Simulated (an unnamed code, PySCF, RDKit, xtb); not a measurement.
# C4H6F2Si: which of the isomers drawn lies lowest?, part 3 of 3

Which of a sample of isomers of C4H6F2Si is the most stable in the gas at 298.15 K, and what are its properties? The sample is small against all isomers, and the most stable one of this formula need not be in it.

xtb, the unnamed code and PySCF; isolated molecules. Earlier steps stand in the parts before.

### Step 16. The cation at the same geometry (PBE0/def2-SVPD)

File input.yaml:

```yaml
crystal:
  periodic: [false, false, false]
  atoms:
    - {symbol: C, position_ang: [-0.800625, 0.961318, -0.820785]}
    - {symbol: C, position_ang: [-0.744471, -0.267217, -0.284674]}
    - {symbol: C, position_ang: [1.007184, 1.577307, 0.759671]}
    - {symbol: C, position_ang: [0.027513, 2.098876, -0.304695]}
    - {symbol: F, position_ang: [-1.594884, 1.280994, -1.835942]}
    - {symbol: F, position_ang: [-0.243932, -0.336038, 2.566428]}
    - {symbol: Si, position_ang: [0.464783, -0.196561, 1.101649]}
    - {symbol: H, position_ang: [-1.370685, -1.074383, -0.668288]}
    - {symbol: H, position_ang: [1.542432, -1.222598, 1.105177]}
    - {symbol: H, position_ang: [1.003156, 2.194151, 1.670458]}
    - {symbol: H, position_ang: [2.040797, 1.583562, 0.379451]}
    - {symbol: H, position_ang: [0.540935, 2.577406, -1.155352]}
    - {symbol: H, position_ang: [-0.655711, 2.866986, 0.097105]}
basis:
  gaussian:
    orbitals: def2-SVPD
total_charge: 1
magnetization:
  spin_polarized: true
  initial_magnetization: 1
hamiltonian:
  xc: {name: PBE0}
```

Started as:

```
$ dft run input.yaml --threads 4 --pin off --max-ram 7830MiB --events-out events.jsonl --progress --plain --runs-dir runs
```

The log of the run, cut to the lines that bear on the results:

```text
Warning: RAYON_NUM_THREADS=4 ignored (pool sized by the plan → 4); use --threads N
Functional definition: PBE0
  name "PBE0"
[...]
1675 factors; their error is unknown
[...]
mean field -17526.18334604 eV, -644.0753582932 hartree, gradient 2.0e-5 eV, S^2 0.753149; 4 other end points of the search recorded, 0 dependent functions left out
reference -17526.18338761 eV, -644.0753598211 hartree; 31, 30 occupied and 167, 168 virtual orbitals, 1675 factors
Total energy: -17526.18338761 eV, -644.0753598211 hartree
```

It took 12 s on 4 threads of Arm Neoverse V1, shared host; peak memory 0.79 GiB.

Difference from the parent: 9.94 eV.

### Step 17. The anion at the same geometry (PBE0/def2-SVPD)

File input.yaml:

```yaml
basis:
  gaussian:
    orbitals: def2-SVPD
crystal:
  periodic: [false, false, false]
  atoms:
    - symbol: C
      position_ang: [-0.800625, 0.961318, -0.820785]
    - symbol: C
      position_ang: [-0.744471, -0.267217, -0.284674]
    - symbol: C
      position_ang: [1.007184, 1.577307, 0.759671]
    - symbol: C
      position_ang: [0.027513, 2.098876, -0.304695]
    - symbol: F
      position_ang: [-1.594884, 1.280994, -1.835942]
    - symbol: F
      position_ang: [-0.243932, -0.336038, 2.566428]
    - symbol: Si
      position_ang: [0.464783, -0.196561, 1.101649]
    - symbol: H
      position_ang: [-1.370685, -1.074383, -0.668288]
    - symbol: H
      position_ang: [1.542432, -1.222598, 1.105177]
    - symbol: H
      position_ang: [1.003156, 2.194151, 1.670458]
    - symbol: H
      position_ang: [2.040797, 1.583562, 0.379451]
    - symbol: H
      position_ang: [0.540935, 2.577406, -1.155352]
    - symbol: H
      position_ang: [-0.655711, 2.866986, 0.097105]
total_charge: -1
magnetization:
  spin_polarized: true
  initial_magnetization: 1
hamiltonian:
  xc: pbe0
scf:
  lower_state_search: "off"
```

Started as:

```
$ dft run input.yaml --threads 4 --pin off --max-ram 7830MiB --events-out events.jsonl --progress --plain --runs-dir runs
```

The log of the run, cut to the lines that bear on the results:

```text
Warning: RAYON_NUM_THREADS=4 ignored (pool sized by the plan → 4); use --threads N
[... 2 set-up lines as earlier in the session ...]
[...]
1675 factors; their error is unknown
[...]
mean field -17534.87758448 eV, -644.3948656628 hartree, gradient 3.3e-6 eV, S^2 0.757406; 0 other end points of the search recorded, 0 dependent functions left out
reference -17534.87763083 eV, -644.3948673661 hartree; 32, 31 occupied and 166, 167 virtual orbitals, 1675 factors
Total energy: -17534.87763083 eV, -644.3948673661 hartree
Checks for a lower state left out: stability, starts, cluster_reference, orbital_swaps, neighbouring_geometries, increment
```

Wall time 6.3 s (4 threads of Arm Neoverse V1, shared host); peak memory 0.71 GiB.

Parent less the species with the added electron: -1.25 eV. The extra electron isn't bound at this geometry, so the number measures the basis, not the molecule.

### Step 18. The triplet at the same geometry (PBE0/def2-SVPD)

File input.yaml:

```yaml
crystal:
  periodic: [false, false, false]
  atoms:
    - {symbol: C, position_ang: [-0.800625, 0.961318, -0.820785]}
    - {symbol: C, position_ang: [-0.744471, -0.267217, -0.284674]}
    - {symbol: C, position_ang: [1.007184, 1.577307, 0.759671]}
    - {symbol: C, position_ang: [0.027513, 2.098876, -0.304695]}
    - {symbol: F, position_ang: [-1.594884, 1.280994, -1.835942]}
    - {symbol: F, position_ang: [-0.243932, -0.336038, 2.566428]}
    - {symbol: Si, position_ang: [0.464783, -0.196561, 1.101649]}
    - {symbol: H, position_ang: [-1.370685, -1.074383, -0.668288]}
    - {symbol: H, position_ang: [1.542432, -1.222598, 1.105177]}
    - {symbol: H, position_ang: [1.003156, 2.194151, 1.670458]}
    - {symbol: H, position_ang: [2.040797, 1.583562, 0.379451]}
    - {symbol: H, position_ang: [0.540935, 2.577406, -1.155352]}
    - {symbol: H, position_ang: [-0.655711, 2.866986, 0.097105]}
basis:
  gaussian: {orbitals: def2-SVPD}
hamiltonian: {xc: {name: PBE0}}
magnetization: {spin_polarized: true, initial_magnetization: 2}
```

Started as:

```
$ dft run input.yaml --threads 4 --pin off --max-ram 7830MiB --events-out events.jsonl --progress --plain --runs-dir runs
```

The log of the run, cut to the lines that bear on the results:

```text
Warning: RAYON_NUM_THREADS=4 ignored (pool sized by the plan → 4); use --threads N
[... 2 set-up lines as earlier in the session ...]
[...]
1675 factors; their error is unknown
[...]
mean field -17531.76412441 eV, -644.2804481154 hartree, gradient 6.2e-5 eV, S^2 2.007869; 0 other end points of the search recorded, 0 dependent functions left out
reference -17531.76416693 eV, -644.2804496780 hartree; 32, 30 occupied and 166, 168 virtual orbitals, 1675 factors
Total energy: -17531.76416693 eV, -644.2804496780 hartree
```

Run time: 7.5 s. Hardware: 4 threads of Arm Neoverse V1, shared host; peak memory 0.79 GiB.

It lies 4.36 eV above the singlet.

### Step 19. Results

What follows sums up all 3 parts.

| quantity | value |
| --- | --- |
| lowest structure found | FC1=C[Si@H](F)CC1, singlet |
| next finalist | C=C/C(F)=C\[SiH2]F, singlet, 20.5 kcal/mol higher in G |
| share at equilibrium, among the finalists | 100.0 % |
| funnel | 22 starts, 20 minima at GFN2-xTB, 8 screening runs, 3 relaxed, 3 ranked |
| dipole moment (PBE0/def2-SVPD) | 1.96 D |
| HOMO energy (PBE0/def2-SVPD) | -7.89 eV |
| LUMO energy (PBE0/def2-SVPD) | -0.46 eV |
| HOMO–LUMO gap (PBE0/def2-SVPD) | 7.43 eV |
| lowest excitation (TD-PBE0/def2-SVPD) | 6.78 eV (f = 0.216) |
| lowest triplet excitation, same level, Tamm-Dancoff | 4.40 eV |
| vertical ionisation energy | 9.94 eV |
| vertical electron affinity | -1.25 eV (unbound: the value depends on the basis) |
| vertical triplet less singlet | +4.36 eV |

`FC1=C[Si@H](F)CC1` comes out lowest. Among the finalists first place is clear (20.5 kcal/mol); structures outside the list aren't covered. GFN2-xTB, HF/STO-3G, r2SCAN-D4/def2-SVP, PBE0-D3(BJ)/def2-SVP, HF/def2-SVP and MP2/def2-SVP already put its bonding pattern lowest among the structures in one piece. The search is not exhaustive (a finite list of starts, one conformer a finalist), so a lower isomer can't be ruled out. Only 12 drawn patterns were tried, so whole families of isomers are missing, and the result ranks this sample alone. The lowest isomer need not be the one that is made and kept in a bottle, which depends on barriers.
